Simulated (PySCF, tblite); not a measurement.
# C₇H₉PSe: infrared bands, NMR shifts, electronic excitations and core binding energies in gas and solvents, part 2 of 3

tblite 0.8.0 and PySCF 2.14.0. Atoms count from 0. The steps go on from the part before.

**6. TDDFT and polarisability: PBE0/def2-SVPD**

What the job is given:

```
{"job": {"kind": "uv", "xc": "PBE0", "basis": "def2-SVPD", "ip": true}, "charge": 0, "multiplicity": 1}
C      2.758567     1.203014    -0.725308
C      2.337265     0.067845    -0.146436
C      0.955964    -0.316790     0.040752
C      0.493396    -1.437802     0.651898
C     -0.959584    -1.590846     0.711131
C     -1.682543    -0.612559     0.123164
C     -3.154130    -0.438315     0.048585
P     -0.507673     0.616169    -0.541211
Se    -0.819530     2.622358    -0.027217
H      2.052605     1.956110    -1.088924
H      3.824417     1.418466    -0.825978
H      3.075547    -0.649783     0.231455
H      1.163332    -2.186541     1.084834
H     -1.419246    -2.443945     1.219045
H     -3.431947     0.576919     0.376466
H     -3.673737    -1.172242     0.680840
H     -3.522229    -0.552065    -0.985047
H     -0.496665     0.334253    -1.940604
```

Level: TDDFT PBE0/def2-SVPD, vertical, gas phase, core orbitals frozen in the response.

The program printed:

```text
coarse grid: 72256 points
cycle   1  E = -3013.6606467535  dE =  4.173e-01  |g| = 4.257e-01  |ddm| = 1.013e+01
cycle   2  E = -3013.6140662485  dE =  4.658e-02  |g| = 5.677e-01  |ddm| = 2.735e+00
cycle   3  E = -3013.7152768963  dE = -1.012e-01  |g| = 1.487e-01  |ddm| = 1.711e+00
cycle   4  E = -3013.7209024223  dE = -5.626e-03  |g| = 3.981e-02  |ddm| = 5.364e-01
cycle   5  E = -3013.7212861111  dE = -3.837e-04  |g| = 1.845e-02  |ddm| = 1.472e-01
cycle   6  E = -3013.7213695857  dE = -8.347e-05  |g| = 5.075e-03  |ddm| = 4.821e-02
cycle   7  E = -3013.7213770009  dE = -7.415e-06  |g| = 1.125e-03  |ddm| = 1.483e-02
final grid: 151808 points
cycle   8  E = -3013.7214051387  dE =  6.476e-07  |g| = 2.021e-03  |ddm| = 2.003e-02
cycle   9  E = -3013.7214020217  dE =  3.117e-06  |g| = 3.920e-03  |ddm| = 1.454e-02
cycle  10  E = -3013.7214062309  dE = -4.209e-06  |g| = 2.644e-04  |ddm| = 9.415e-03
cycle  11  E = -3013.7214062510  dE = -2.012e-08  |g| = 2.582e-05  |ddm| = 9.049e-04
cycle  12  E = -3013.7214062511  dE = -1.401e-10  |g| = 1.229e-05  |ddm| = 1.225e-04
converged SCF energy = -3013.7214062511

Static polarisability (au): isotropic 143.517, principal 95.988 155.833 178.730

Singlet excitations
state   eV       nm        f      main configurations
  1   2.7601    449.2   0.00026   H-1->L 0.97
  2   2.8077    441.6   0.00835   H->L 0.97
  3   3.5948    344.9   0.16300   H-2->L 0.96
  4   4.9202    252.0   0.01486   H-1->L+1 0.52, H-1->L+2 0.28, H->L+1 0.11
  5   4.9526    250.3   0.01408   H->L+1 0.68, H->L+2 0.13, H-1->L+1 0.10
  6   5.1730    239.7   0.01217   H-1->L+2 0.43, H-1->L+1 0.24, H->L+2 0.17
  7   5.2617    235.6   0.02161   H->L+2 0.47, H-1->L+2 0.17, H-1->L+1 0.10
  8   5.3544    231.6   0.00744   H-3->L 0.50, H-2->L+1 0.21, H->L+3 0.18
  9   5.4093    229.2   0.00817   H->L+3 0.56, H-3->L 0.13, H-2->L+1 0.10
 10   5.5723    222.5   0.00320   H-2->L+2 0.67, H-2->L+1 0.21

Triplet excitations (Tamm-Dancoff, eV): 2.0451 2.6122 2.6412 3.8543
Vertical electron affinity (delta-SCF) = 0.8948 eV
```

Wall time 10 min (1 thread of Arm Neoverse V1, shared host); peak memory 1.2 GiB.

The orbitals next to the gap, with their largest atomic shares:

```
orbital     eV                        atoms
 HOMO−3  -8.76    C1 21 %, C4 19 %, C0 16 %
 HOMO−2  -6.65    C0 18 %, C5 15 %, C2 14 %
 HOMO−1  -6.25    Se8 70 %, P7 12 %, C5 4 %
   HOMO  -6.23            Se8 76 %, P7 16 %
   LUMO  -2.39    C3 18 %, C5 15 %, C2 14 %
 LUMO+1  -0.10   Se8 22 %, C0 17 %, C1 16 %
 LUMO+2   0.06  Se8 23 %, H17 18 %, P7 16 %
```

With each of the 10 states as a Gaussian band of 0.4 eV half-width at 1/e, the curve within the window shown has maxima at 345 nm (ε 6,600), 240 nm (ε 2,700) L/(mol cm). Beyond the last state computed it falls off for lack of states. The curve at chosen wavelengths:

nm, ε (L/mol/cm) and a bar:
```
      211        330 #
      225       1697 ########
      240       2676 ############
      254       1920 #########
      269        748 ###
      283        328 #
      298        933 ####
      312       2714 ############
      327       5202 ########################
      341       6540 ##############################
      356       6110 ############################
      370       4589 #####################
      385       2854 #############
      399       1684 ########
      414        970 ####
      428        643 ###
      443        473 ##
      457        380 ##
      472        303 #
      486        239 #
      501        178 #
      515        130 
      530         89 
      544         61 
      559         40 
      573         26
```

Further results of this job:

```
           property  computed
  dipole moment (D)      4.37
polarisability (Å³)     21.27
 HOMO–LUMO gap (eV)      3.84
      −ε(HOMO) (eV)      6.23
```

**7. X-ray photoelectron lines: SCAN, X2C**

Settings changed since step 6:

```diff
@@ -1,2 +1,2 @@
-{"job": {"kind": "uv", "xc": "PBE0", "basis": "def2-SVPD", "ip": true}, "charge": 0, "multiplicity": 1}
+{"job": {"kind": "xps"}, "charge": 0, "multiplicity": 1}
 C      2.758567     1.203014    -0.725308
```

With the program's defaults for keys left out, this is: delta-SCF UKS SCAN, pcX-2 on the ionised atom, pcseg-1 elsewhere, spin-free X2C.

The program printed:

```text
ground state, core basis on atom 0 (C), 219 functions
  cycle   1  E = -3037.48390513  |g| = 5.65e-01
  cycle   2  E = -3037.28835298  |g| = 9.26e-01
  cycle   3  E = -3037.54944999  |g| = 3.14e-01
  cycle   4  E = -3037.58334271  |g| = 6.97e-02
  cycle   5  E = -3037.58347756  |g| = 6.74e-02
  cycle   6  E = -3037.58486363  |g| = 1.35e-02
  cycle   7  E = -3037.58490673  |g| = 5.95e-03
  cycle   8  E = -3037.58492155  |g| = 1.93e-03
  cycle   9  E = -3037.58492019  |g| = 4.96e-04
  E(ground) = -3037.63301701 Eh
hole in C 1s of atom 0
  cycle   1  E = -3026.33076992  |g| = 1.51e+00
  cycle   2  E = -3022.37709843  |g| = 2.72e+00
  cycle   3  E = -3026.53805384  |g| = 7.09e-01
  cycle   4  E = -3025.62106976  |g| = 1.13e+00
  cycle   5  E = -3026.84000400  |g| = 3.59e-01
  cycle   6  E = -3026.90240313  |g| = 2.28e-01
  cycle   7  E = -3026.93379422  |g| = 9.02e-02
  cycle   8  E = -3026.93885127  |g| = 3.78e-02
  cycle   9  E = -3026.93958154  |g| = 1.89e-02
  cycle  10  E = -3026.93980050  |g| = 7.48e-03
  cycle  11  E = -3026.93984231  |g| = 3.50e-03
  cycle  12  E = -3026.93986347  |g| = 2.57e-03
  cycle  13  E = -3026.93989157  |g| = 2.10e-03
  cycle  14  E = -3026.93992068  |g| = 1.93e-03
  cycle  15  E = -3026.93994298  |g| = 1.10e-03
  cycle  16  E = -3026.93994872  |g| = 9.32e-04
  cycle  17  E = -3026.93995111  |g| = 3.88e-04
  E(ion) = -3026.98739923 Eh   <S^2> = 0.8148   hole on atom = 1.000   binding energy = 289.682 eV
ground state, core basis on atom 1 (C), 219 functions
  cycle   1  E = -3037.58534273  |g| = 6.28e-02
  cycle   2  E = -3037.58426045  |g| = 6.79e-02
  cycle   3  E = -3037.58497586  |g| = 4.45e-02
  cycle   4  E = -3037.58550925  |g| = 1.73e-02
  cycle   5  E = -3037.58560403  |g| = 2.62e-03
  cycle   6  E = -3037.58560472  |g| = 7.99e-04
  cycle   7  E = -3037.58560463  |g| = 3.99e-04
  E(ground) = -3037.63372101 Eh
hole in C 1s of atom 1
  cycle   1  E = -3026.31450458  |g| = 1.51e+00
  cycle   2  E = -3020.73106547  |g| = 2.95e+00
  cycle   3  E = -3026.20089021  |g| = 9.18e-01
  cycle   4  E = -3026.30375364  |g| = 8.56e-01
  cycle   5  E = -3026.84644222  |g| = 2.63e-01
  cycle   6  E = -3026.87762636  |g| = 1.99e-01
  cycle   7  E = -3026.89534953  |g| = 1.05e-01
  cycle   8  E = -3026.90257313  |g| = 3.39e-02
  cycle   9  E = -3026.90343888  |g| = 1.77e-02
  cycle  10  E = -3026.90380828  |g| = 1.20e-02
  cycle  11  E = -3026.90405893  |g| = 1.00e-02
  cycle  12  E = -3026.90431063  |g| = 9.56e-03
  cycle  13  E = -3026.90465121  |g| = 8.75e-03
  cycle  14  E = -3026.90501198  |g| = 7.46e-03
  cycle  15  E = -3026.90523679  |g| = 5.58e-03
  cycle  16  E = -3026.90545436  |g| = 4.72e-03
  cycle  17  E = -3026.90545752  |g| = 2.68e-03
  cycle  18  E = -3026.90548423  |g| = 1.97e-03
  cycle  19  E = -3026.90548814  |g| = 8.54e-04
  cycle  20  E = -3026.90548678  |g| = 5.69e-04
  cycle  21  E = -3026.90548668  |g| = 1.85e-04
  E(ion) = -3026.95193822 Eh   <S^2> = 0.9938   hole on atom = 1.000   binding energy = 290.666 eV
ground state, core basis on atom 2 (C), 219 functions
  cycle   1  E = -3037.58641796  |g| = 6.02e-02
  cycle   2  E = -3037.58600548  |g| = 4.47e-02
  cycle   3  E = -3037.58579553  |g| = 4.93e-02
  cycle   4  E = -3037.58650733  |g| = 1.39e-02
  cycle   5  E = -3037.58656846  |g| = 1.99e-03
  cycle   6  E = -3037.58656767  |g| = 7.21e-04
  cycle   7  E = -3037.58656864  |g| = 1.96e-04
  E(ground) = -3037.63498505 Eh
hole in C 1s of atom 2
  cycle   1  E = -3026.30492315  |g| = 1.53e+00
  cycle   2  E = -3022.61854854  |g| = 2.80e+00
  cycle   3  E = -3026.30607092  |g| = 8.93e-01
  cycle   4  E = -3026.11729454  |g| = 9.56e-01
  cycle   5  E = -3026.85491260  |g| = 2.86e-01
  cycle   6  E = -3026.88946527  |g| = 2.12e-01
  cycle   7  E = -3026.91319368  |g| = 7.46e-02
  cycle   8  E = -3026.91623348  |g| = 2.95e-02
  cycle   9  E = -3026.91687457  |g| = 1.44e-02
  cycle  10  E = -3026.91712822  |g| = 9.23e-03
  cycle  11  E = -3026.91743093  |g| = 9.30e-03
  cycle  12  E = -3026.91773456  |g| = 8.04e-03
  cycle  13  E = -3026.91809645  |g| = 7.12e-03
  cycle  14  E = -3026.91821814  |g| = 3.87e-03
  cycle  15  E = -3026.91822662  |g| = 2.15e-03
  cycle  16  E = -3026.91823799  |g| = 1.12e-03
  cycle  17  E = -3026.91823875  |g| = 5.24e-04
  cycle  18  E = -3026.91823687  |g| = 3.09e-04
  E(ion) = -3026.96562281 Eh   <S^2> = 0.9406   hole on atom = 1.000   binding energy = 290.328 eV
ground state, core basis on atom 3 (C), 219 functions
  cycle   1  E = -3037.58586013  |g| = 6.09e-02
  cycle   2  E = -3037.58512791  |g| = 5.70e-02
  cycle   3  E = -3037.58523023  |g| = 5.12e-02
  cycle   4  E = -3037.58597945  |g| = 1.25e-02
  cycle   5  E = -3037.58603301  |g| = 2.62e-03
  cycle   6  E = -3037.58603464  |g| = 6.04e-04
  cycle   7  E = -3037.58603462  |g| = 1.64e-04
  E(ground) = -3037.63428639 Eh
hole in C 1s of atom 3
  cycle   1  E = -3026.30303115  |g| = 1.52e+00
  cycle   2  E = -3020.90939129  |g| = 3.03e+00
  cycle   3  E = -3026.23644195  |g| = 9.26e-01
  cycle   4  E = -3025.87707137  |g| = 1.05e+00
  cycle   5  E = -3026.81978045  |g| = 3.47e-01
  cycle   6  E = -3026.86681675  |g| = 2.67e-01
  cycle   7  E = -3026.90678845  |g| = 7.20e-02
  cycle   8  E = -3026.90904495  |g| = 5.21e-02
  cycle   9  E = -3026.91082094  |g| = 2.13e-02
  cycle  10  E = -3026.91118272  |g| = 1.04e-02
  cycle  11  E = -3026.91135103  |g| = 8.88e-03
  cycle  12  E = -3026.91150434  |g| = 8.04e-03
  cycle  13  E = -3026.91180649  |g| = 7.46e-03
  cycle  14  E = -3026.91203491  |g| = 6.01e-03
  cycle  15  E = -3026.91220545  |g| = 3.93e-03
  cycle  16  E = -3026.91225684  |g| = 3.39e-03
  cycle  17  E = -3026.91224631  |g| = 2.64e-03
  cycle  18  E = -3026.91226669  |g| = 2.01e-03
  cycle  19  E = -3026.91226775  |g| = 7.59e-04
  cycle  20  E = -3026.91226805  |g| = 5.41e-04
  cycle  21  E = -3026.91226833  |g| = 1.65e-04
  E(ion) = -3026.95906386 Eh   <S^2> = 0.9587   hole on atom = 1.000   binding energy = 290.488 eV
ground state, core basis on atom 4 (C), 219 functions
  cycle   1  E = -3037.58584760  |g| = 6.07e-02
  cycle   2  E = -3037.58513485  |g| = 5.51e-02
  cycle   3  E = -3037.58512316  |g| = 5.29e-02
  cycle   4  E = -3037.58596276  |g| = 1.33e-02
  cycle   5  E = -3037.58601755  |g| = 1.16e-03
  cycle   6  E = -3037.58601890  |g| = 6.00e-04
  cycle   7  E = -3037.58601668  |g| = 1.98e-04
  E(ground) = -3037.63423213 Eh
hole in C 1s of atom 4
  cycle   1  E = -3026.30580900  |g| = 1.52e+00
  cycle   2  E = -3020.63754988  |g| = 3.06e+00
  cycle   3  E = -3026.14484984  |g| = 9.74e-01
  cycle   4  E = -3025.95368653  |g| = 1.08e+00
  cycle   5  E = -3026.83515399  |g| = 3.13e-01
  cycle   6  E = -3026.85223488  |g| = 2.95e-01
  cycle   7  E = -3026.90293374  |g| = 6.46e-02
  cycle   8  E = -3026.90486770  |g| = 4.16e-02
  cycle   9  E = -3026.90615332  |g| = 1.63e-02
  cycle  10  E = -3026.90644238  |g| = 1.03e-02
  cycle  11  E = -3026.90664241  |g| = 9.51e-03
  cycle  12  E = -3026.90685483  |g| = 8.68e-03
  cycle  13  E = -3026.90713733  |g| = 8.10e-03
  cycle  14  E = -3026.90744087  |g| = 7.41e-03
  cycle  15  E = -3026.90777230  |g| = 5.21e-03
  cycle  16  E = -3026.90795262  |g| = 4.74e-03
  cycle  17  E = -3026.90794033  |g| = 2.38e-03
  cycle  18  E = -3026.90796461  |g| = 1.94e-03
  cycle  19  E = -3026.90797023  |g| = 1.04e-03
  cycle  20  E = -3026.90796839  |g| = 8.89e-04
  cycle  21  E = -3026.90797027  |g| = 6.81e-04
  cycle  22  E = -3026.90797072  |g| = 2.44e-04
  E(ion) = -3026.95475462 Eh   <S^2> = 0.9852   hole on atom = 1.000   binding energy = 290.603 eV
ground state, core basis on atom 5 (C), 219 functions
  cycle   1  E = -3037.58629708  |g| = 6.15e-02
  cycle   2  E = -3037.58563819  |g| = 5.63e-02
  cycle   3  E = -3037.58584183  |g| = 4.78e-02
  cycle   4  E = -3037.58644298  |g| = 1.20e-02
  cycle   5  E = -3037.58648339  |g| = 2.84e-03
  cycle   6  E = -3037.58648680  |g| = 7.58e-04
  cycle   7  E = -3037.58648584  |g| = 2.93e-04
  E(ground) = -3037.63475945 Eh
hole in C 1s of atom 5
  cycle   1  E = -3026.30301748  |g| = 1.53e+00
  cycle   2  E = -3023.29917625  |g| = 2.71e+00
  cycle   3  E = -3026.49889924  |g| = 7.51e-01
  cycle   4  E = -3025.78721107  |g| = 1.09e+00
  cycle   5  E = -3026.83128030  |g| = 3.39e-01
  cycle   6  E = -3026.89643759  |g| = 1.88e-01
  cycle   7  E = -3026.90957615  |g| = 1.43e-01
  cycle   8  E = -3026.92238022  |g| = 2.09e-02
  cycle   9  E = -3026.92269066  |g| = 1.41e-02
  cycle  10  E = -3026.92286930  |g| = 6.59e-03
  cycle  11  E = -3026.92301067  |g| = 6.16e-03
  cycle  12  E = -3026.92313214  |g| = 6.08e-03
  cycle  13  E = -3026.92324334  |g| = 5.55e-03
  cycle  14  E = -3026.92340670  |g| = 5.56e-03
  cycle  15  E = -3026.92359289  |g| = 3.61e-03
  cycle  16  E = -3026.92366170  |g| = 2.94e-03
  cycle  17  E = -3026.92366398  |g| = 2.08e-03
  cycle  18  E = -3026.92366547  |g| = 1.76e-03
  cycle  19  E = -3026.92366861  |g| = 7.92e-04
  cycle  20  E = -3026.92366983  |g| = 4.18e-04
  E(ion) = -3026.97127756 Eh   <S^2> = 0.9218   hole on atom = 1.000   binding energy = 290.168 eV
ground state, core basis on atom 6 (C), 219 functions
  cycle   1  E = -3037.58318875  |g| = 5.79e-02
  cycle   2  E = -3037.58293616  |g| = 3.45e-02
  cycle   3  E = -3037.58258672  |g| = 4.81e-02
  cycle   4  E = -3037.58324209  |g| = 1.01e-02
  cycle   5  E = -3037.58327019  |g| = 2.07e-03
  cycle   6  E = -3037.58327243  |g| = 2.73e-04
  E(ground) = -3037.63088463 Eh
hole in C 1s of atom 6
  cycle   1  E = -3026.32122234  |g| = 1.51e+00
  cycle   2  E = -3019.96339677  |g| = 3.37e+00
  cycle   3  E = -3026.44782432  |g| = 7.45e-01
  cycle   4  E = -3026.07694955  |g| = 1.10e+00
  cycle   5  E = -3026.85947227  |g| = 2.24e-01
  cycle   6  E = -3026.86945373  |g| = 1.80e-01
  cycle   7  E = -3026.88660357  |g| = 8.15e-02
  cycle   8  E = -3026.89066256  |g| = 1.46e-02
  cycle   9  E = -3026.89079390  |g| = 5.94e-03
  cycle  10  E = -3026.89081958  |g| = 3.38e-03
  cycle  11  E = -3026.89083667  |g| = 2.63e-03
  cycle  12  E = -3026.89085166  |g| = 2.22e-03
  cycle  13  E = -3026.89086429  |g| = 2.29e-03
  cycle  14  E = -3026.89085479  |g| = 2.30e-03
  cycle  15  E = -3026.89081784  |g| = 1.87e-03
  cycle  16  E = -3026.89080338  |g| = 1.46e-03
  cycle  17  E = -3026.89080366  |g| = 1.02e-03
  cycle  18  E = -3026.89080642  |g| = 8.11e-04
  cycle  19  E = -3026.89080546  |g| = 1.09e-03
  cycle  20  E = -3026.89080936  |g| = 4.77e-04
  E(ion) = -3026.93778062 Eh   <S^2> = 0.7696   hole on atom = 1.000   binding energy = 290.974 eV
ground state, core basis on atom 7 (P), 230 functions
  cycle   1  E = -3037.70807729  |g| = 3.39e-01
  cycle   2  E = -3037.70799033  |g| = 3.16e-02
  cycle   3  E = -3037.70703590  |g| = 6.38e-02
  cycle   4  E = -3037.70819400  |g| = 1.17e-02
  cycle   5  E = -3037.70823178  |g| = 4.78e-03
  cycle   6  E = -3037.70823648  |g| = 2.00e-03
  cycle   7  E = -3037.70823928  |g| = 2.48e-04
  E(ground) = -3037.72415022 Eh
hole in P 1s of atom 7
  cycle   1  E = -2957.47499389  |g| = 4.72e+00
  cycle   2  E = -2955.34169680  |g| = 3.07e+00
  cycle   3  E = -2955.48634749  |g| = 2.06e+00
  cycle   4  E = -2958.39877294  |g| = 6.44e-01
  cycle   5  E = -2958.45022800  |g| = 5.74e-01
  cycle   6  E = -2958.61707222  |g| = 1.92e-01
  cycle   7  E = -2958.63188424  |g| = 1.20e-01
  cycle   8  E = -2958.63966123  |g| = 3.59e-02
  cycle   9  E = -2958.64040976  |g| = 1.37e-02
  cycle  10  E = -2958.64052094  |g| = 5.39e-03
  cycle  11  E = -2958.64053455  |g| = 3.26e-03
  cycle  12  E = -2958.64054162  |g| = 7.89e-04
  cycle  13  E = -2958.64053960  |g| = 3.75e-04
  E(ion) = -2958.65766302 Eh   <S^2> = 0.7523   hole on atom = 1.000   binding energy = 2151.509 eV
hole in P 2p of atom 7
  cycle   1  E = -3032.21679088  |g| = 1.41e+00
  cycle   2  E = -3030.26872650  |g| = 2.26e+00
  cycle   3  E = -3032.15671370  |g| = 8.19e-01
  cycle   4  E = -3032.55999330  |g| = 3.29e-01
  cycle   5  E = -3032.60092112  |g| = 2.07e-01
  cycle   6  E = -3032.62051211  |g| = 9.36e-02
  cycle   7  E = -3032.62547667  |g| = 3.87e-02
  cycle   8  E = -3032.62622633  |g| = 1.48e-02
  cycle   9  E = -3032.62636966  |g| = 4.53e-03
  cycle  10  E = -3032.62638156  |g| = 1.58e-03
  cycle  11  E = -3032.62638497  |g| = 1.21e-03
  cycle  12  E = -3032.62638788  |g| = 8.18e-04
  cycle  13  E = -3032.62638607  |g| = 4.80e-04
  E(ion) = -3032.65305023 Eh   <S^2> = 0.7551   hole on atom = 1.002   binding energy = 137.992 eV
  2p3/2 = 137.708 eV   2p1/2 = 138.595 eV
```

It took 3.7 min on 1 thread of Arm Neoverse V1, shared host; peak memory 0.68 GiB.

Binding energies by hole, beside the orbital energy of the ground state; the difference holds orbital relaxation and, for a density functional, its self-interaction error:

```
     hole  stands for                                            environment  ΔSCF (eV; 2p as the shell's mean)  −ε (eV)   ⟨S²⟩
C1s on C0          C0                                   terminal =CH2 carbon                             289.68    273.9  0.815
C1s on C1          C1                                              alkene CH                  290.67 (doubtful)    274.3  0.994
C1s on C2          C2                        fully substituted alkene carbon                  290.33 (doubtful)    274.6  0.941
C1s on C3          C3                                              alkene CH                  290.49 (doubtful)    274.7  0.959
C1s on C4          C4                                              alkene CH                  290.60 (doubtful)    274.6  0.985
C1s on C5          C5                        fully substituted alkene carbon                  290.17 (doubtful)    274.7  0.922
C1s on C6          C6                                  allylic methyl carbon                             290.97    274.1  0.770
P1s on P7          P7  phosphorus bonded to 2 C, Se, H, in a 5-membered ring                            2151.51   2094.8  0.752
P2p on P7          P7  phosphorus bonded to 2 C, Se, H, in a 5-membered ring                             138.00    127.6  0.755
```

Doubtful: the ion did not converge, its hole moved, or its ⟨S²⟩ is well above 0.75.

With the spin-orbit splitting: P7 2p3/2 137.71, 2p1/2 138.60 eV. The table gives each 2p level as the mean over the whole 2p shell (two parts 2p3/2, one part 2p1/2), which differs a little from the single hole in the log.

**8. NMR shieldings: PBE0/pcSseg-1 in dimethylsulfoxide**

Settings changed since step 7:

```diff
@@ -1,2 +1,2 @@
-{"job": {"kind": "xps"}, "charge": 0, "multiplicity": 1}
+{"job": {"kind": "nmr", "xc": "PBE0", "basis": "pcSseg-1", "solvent": "dimethylsulfoxide", "pop": true}, "charge": 0, "multiplicity": 1}
 C      2.758567     1.203014    -0.725308
```

Method: GIAO PBE0/pcSseg-1 NMR shielding, non-relativistic, IEF-PCM dimethylsulfoxide.

The program printed:

```text
coarse grid: 72256 points
cycle   1  E = -3013.9494735371  dE =  3.479e-01  |g| = 7.273e-01  |ddm| = 4.373e+00
cycle   2  E = -3013.9551674656  dE = -5.694e-03  |g| = 4.678e-01  |ddm| = 1.119e+00
cycle   3  E = -3013.9970867485  dE = -4.192e-02  |g| = 1.666e-01  |ddm| = 7.251e-01
cycle   4  E = -3014.0041301135  dE = -7.043e-03  |g| = 4.567e-02  |ddm| = 2.445e-01
cycle   5  E = -3014.0045034087  dE = -3.733e-04  |g| = 1.517e-02  |ddm| = 6.108e-02
cycle   6  E = -3014.0045620246  dE = -5.862e-05  |g| = 2.791e-03  |ddm| = 1.563e-02
cycle   7  E = -3014.0045635237  dE = -1.499e-06  |g| = 1.182e-03  |ddm| = 5.056e-03
final grid: 151808 points
cycle   8  E = -3014.0046145499  dE =  4.225e-07  |g| = 1.852e-03  |ddm| = 4.999e-03
cycle   9  E = -3014.0046132017  dE =  1.348e-06  |g| = 2.962e-03  |ddm| = 5.809e-03
cycle  10  E = -3014.0046154431  dE = -2.241e-06  |g| = 2.624e-04  |ddm| = 3.248e-03
cycle  11  E = -3014.0046154607  dE = -1.764e-08  |g| = 3.386e-05  |ddm| = 3.429e-04
cycle  12  E = -3014.0046154610  dE = -2.383e-10  |g| = 9.060e-06  |ddm| = 3.924e-05
converged SCF energy = -3014.0046154610

GIAO shielding tensors (ppm)
atom      isotropic    diamagn.    paramagn.     s11        s22        s33       span
  0 C       56.693     256.571    -199.878    -51.036     57.515    163.601    214.637
  1 C       45.574     249.299    -203.725    -66.531     51.295    151.958    218.489
  2 C       38.563     269.896    -231.334    -42.150     25.238    132.599    174.749
  3 C       37.834     251.761    -213.927    -55.475     35.611    133.367    188.842
  4 C       40.789     251.648    -210.859    -59.949     48.913    133.402    193.352
  5 C       33.229     272.941    -239.712    -59.875     24.155    135.406    195.281
  6 C      169.539     241.925     -72.385    153.215    170.498    184.905     31.691
  7 P      306.112     967.776    -661.665    179.361    321.980    416.994    237.633
  8 Se    2285.874    3002.540    -716.665   2162.977   2321.815   2372.831    209.854
  9 H       24.591      31.834      -7.243     20.206     23.850     29.718      9.512
 10 H       25.486      26.910      -1.423     24.023     24.305     28.131      4.109
 11 H       24.412      29.794      -5.382     21.798     24.518     26.919      5.121
 12 H       24.385      32.098      -7.713     22.447     23.312     27.397      4.950
 13 H       24.352      31.613      -7.261     22.213     22.949     27.893      5.680
 14 H       28.724      27.261       1.463     22.685     30.507     32.980     10.295
 15 H       28.960      26.622       2.338     24.283     27.158     35.438     11.155
 16 H       29.141      25.978       3.164     24.623     26.716     36.086     11.463
 17 H       23.777      28.164      -4.387     19.590     19.893     31.847     12.257
```

Run time: 56 s. Hardware: 1 thread of Arm Neoverse V1, shared host; peak memory 1.3 GiB.

In short: δ C5 152.3, C3 147.6, C2 146.9, C4 144.7, H17 7.46, H13 6.89 ppm.

(Continued in part 3 of 3.)
